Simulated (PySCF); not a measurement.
# One shape, several levels: C7H14 (methylcyclohexane)

We compute a comparison of 4 runs (BHLYP/def2-SVP, PBE/def2-SVP, TPSS/def2-SVP, revPBE/def2-SVP) of C7H14 (methylcyclohexane). Input form: a Python script.

The results are computed with PySCF 2.14.0.

**1. The structure to begin with**

C7H14 has 21 atoms, charge 0, and is taken as a singlet. As SMILES, `CC1CCCCC1`. The coordinates come from a PBE0-D4/def2-TZVP relaxation. This is a higher conformer, about 7 kJ/mol above the lowest found by a separate search.

Some bond lengths: C1–C2 1.524 Å, C2–C3 1.530 Å, C3–C4 1.524 Å, C4–C5 1.523 Å, C5–C6 1.523 Å, C2–C7 1.530 Å, C6–C7 1.524 Å, C1–H8 1.092 Å, C1–H9 1.093 Å, C1–H10 1.093 Å, C2–H11 1.097 Å, C3–H12 1.095 Å, C3–H13 1.097 Å, C4–H14 1.096 Å, C4–H15 1.094 Å, C5–H16 1.094 Å. Some angles: C1–C2–C3 112.2°, C1–C2–C7 112.2°, C3–C2–C7 109.9°, C2–C3–C4 112.8°, C3–C4–C5 111.2°, C4–C5–C6 111.2°, C5–C6–C7 111.2°, C2–C7–C6 112.8°, C1–C2–H11 107.1°, C3–C2–H11 107.6°.

**2. The energy at BHLYP/def2-SVP (run 1)**

calc.py reads:

```python
from pyscf import gto, dft

mol = gto.Mole()
mol.atom = '''
C        1.401120      -0.218840      -1.480720
C        1.202350      -0.159400       0.028740
C        0.311140      -1.293640       0.539650
C       -1.152800      -1.110980       0.158620
C       -1.679710       0.237380       0.630610
C       -0.821280       1.379490       0.104140
C        0.641620       1.189210       0.485440
H        0.462760      -0.106290      -2.028230
H        1.840220      -1.174940      -1.778000
H        2.072640       0.575960      -1.816370
H        2.190330      -0.280850       0.488730
H        0.683690      -2.254510       0.169460
H        0.385030      -1.331820       1.633520
H       -1.268190      -1.184730      -0.928940
H       -1.750840      -1.922600       0.583800
H       -2.721560       0.369330       0.323400
H       -1.672500       0.260430       1.728130
H       -0.919520       1.434010      -0.986230
H       -1.183900       2.336750       0.490580
H        1.250350       2.002470       0.076590
H        0.729070       1.253580       1.577080
'''
mol.basis = 'def2-svp'
mol.verbose = 3
mol.max_memory = 1860
mol.build()

ks = dft.RKS(mol)
ks.xc = 'bhandhlyp'
ks.conv_tol = 1e-10
ks.grids.level = 5
ks.kernel()
if not ks.converged:
    ks = ks.newton().run(ks.mo_coeff, ks.mo_occ)

e_final = ks.e_tot
print('E = %.10f Eh' % e_final)
```

Started as:

```bash
$ OMP_NUM_THREADS=1 python calc.py
```

Standard output:

```text
converged SCF energy = -274.810878025553
E = -274.8108780256 Eh
```

Wall time 82 s (1 thread of Intel Xeon at 2.70GHz, shared host); peak memory 1.4 GiB.

**3. The energy at PBE/def2-SVP (run 2)**

input.py reads:

```python
# methylcyclohexane
from pyscf import gto, dft

molecule = gto.Mole()
molecule.atom = [
    ('C', (1.401120, -0.218840, -1.480720)),
    ('C', (1.202350, -0.159400, 0.028740)),
    ('C', (0.311140, -1.293640, 0.539650)),
    ('C', (-1.152800, -1.110980, 0.158620)),
    ('C', (-1.679710, 0.237380, 0.630610)),
    ('C', (-0.821280, 1.379490, 0.104140)),
    ('C', (0.641620, 1.189210, 0.485440)),
    ('H', (0.462760, -0.106290, -2.028230)),
    ('H', (1.840220, -1.174940, -1.778000)),
    ('H', (2.072640, 0.575960, -1.816370)),
    ('H', (2.190330, -0.280850, 0.488730)),
    ('H', (0.683690, -2.254510, 0.169460)),
    ('H', (0.385030, -1.331820, 1.633520)),
    ('H', (-1.268190, -1.184730, -0.928940)),
    ('H', (-1.750840, -1.922600, 0.583800)),
    ('H', (-2.721560, 0.369330, 0.323400)),
    ('H', (-1.672500, 0.260430, 1.728130)),
    ('H', (-0.919520, 1.434010, -0.986230)),
    ('H', (-1.183900, 2.336750, 0.490580)),
    ('H', (1.250350, 2.002470, 0.076590)),
    ('H', (0.729070, 1.253580, 1.577080)),
]
molecule.basis = 'def2-svp'
molecule.max_memory = 1860
molecule.spin = 0
molecule.charge = 0
molecule.verbose = 4
molecule.build()

mf = dft.RKS(molecule)
mf.xc = 'pbe'
mf.grids.level = 5
mf.conv_tol = 1e-10
mf.kernel()
if not mf.converged:
    mf = mf.newton().run(mf.mo_coeff, mf.mo_occ)

e_final = mf.e_tot
print('E(%s) = %.9f' % ('PBE', e_final))
```

Started as:

```bash
$ OMP_NUM_THREADS=1 python input.py
```

Standard output:

```text
PySCF version 2.14.0

[... 94 lines left out ...]
converged SCF energy = -274.593122792923
E(PBE) = -274.593122793
```

It took 82 s on 1 thread of Intel Xeon at 2.70GHz, shared host; peak memory 1.4 GiB.

Run 3 isn't shown in full; the table further down has it.

**4. The energy at revPBE/def2-SVP (run 4)**

job.py reads:

```python
from pyscf import gto, dft

mol = gto.Mole()
mol.atom = '''
C      1.401120    -0.218840    -1.480720
C      1.202350    -0.159400     0.028740
C      0.311140    -1.293640     0.539650
C     -1.152800    -1.110980     0.158620
C     -1.679710     0.237380     0.630610
C     -0.821280     1.379490     0.104140
C      0.641620     1.189210     0.485440
H      0.462760    -0.106290    -2.028230
H      1.840220    -1.174940    -1.778000
H      2.072640     0.575960    -1.816370
H      2.190330    -0.280850     0.488730
H      0.683690    -2.254510     0.169460
H      0.385030    -1.331820     1.633520
H     -1.268190    -1.184730    -0.928940
H     -1.750840    -1.922600     0.583800
H     -2.721560     0.369330     0.323400
H     -1.672500     0.260430     1.728130
H     -0.919520     1.434010    -0.986230
H     -1.183900     2.336750     0.490580
H      1.250350     2.002470     0.076590
H      0.729070     1.253580     1.577080
'''
mol.max_memory = 1860
mol.verbose = 3
mol.spin = 0
mol.basis = 'def2-svp'
mol.charge = 0
mol.build()

mf = dft.RKS(mol)
mf.xc = 'revpbe'
mf.conv_tol = 1e-10
mf.grids.level = 5
mf.kernel()
if not mf.converged:
    mf = mf.newton().run(mf.mo_coeff, mf.mo_occ)

e_tot = mf.e_tot
print('E(%s) = %.9f' % ('REVPBE', e_tot))
```

Started as:

```bash
$ OMP_NUM_THREADS=1 python job.py
```

Standard output:

```text
converged SCF energy = -274.896752745242
E(REVPBE) = -274.896752745
```

Run time: 86 s. Hardware: 1 thread of Intel Xeon at 2.70GHz, shared host; peak memory 1.4 GiB.

**5. Overview of the runs**

| run | level | energy (Eh) | dipole moment (D) | HOMO energy (eV) | LUMO energy (eV) | wall time |
| --- | --- | --- | --- | --- | --- | --- |
| 1 | BHLYP/def2-SVP | -274.810878 | 0.02 | -9.51 | 2.33 | 82 s |
| 2 | PBE/def2-SVP | -274.593123 | 0.03 | -6.85 | 0.77 | 82 s |
| 3 | TPSS/def2-SVP | -275.043053 | 0.03 | -6.97 | 1.06 | 2.8 min |
| 4 | revPBE/def2-SVP | -274.896753 | 0.02 | -6.82 | 0.87 | 86 s |

**6. Summary of results**

| quantity | value |
| --- | --- |
| run 4: total energy | -274.89675 Eh |
| run 4: dipole moment | 0.02 D |
| run 4: HOMO energy | -6.82 eV |
| run 4: LUMO energy | 0.87 eV |
| run 4: HOMO–LUMO gap | 7.70 eV |

In words: The HOMO–LUMO gap runs from 7.62 eV (PBE/def2-SVP) to 11.84 eV (BHLYP/def2-SVP). Totals of different functionals can't be ranked against each other. All runs together took 6.9 min, the longest 2.8 min.
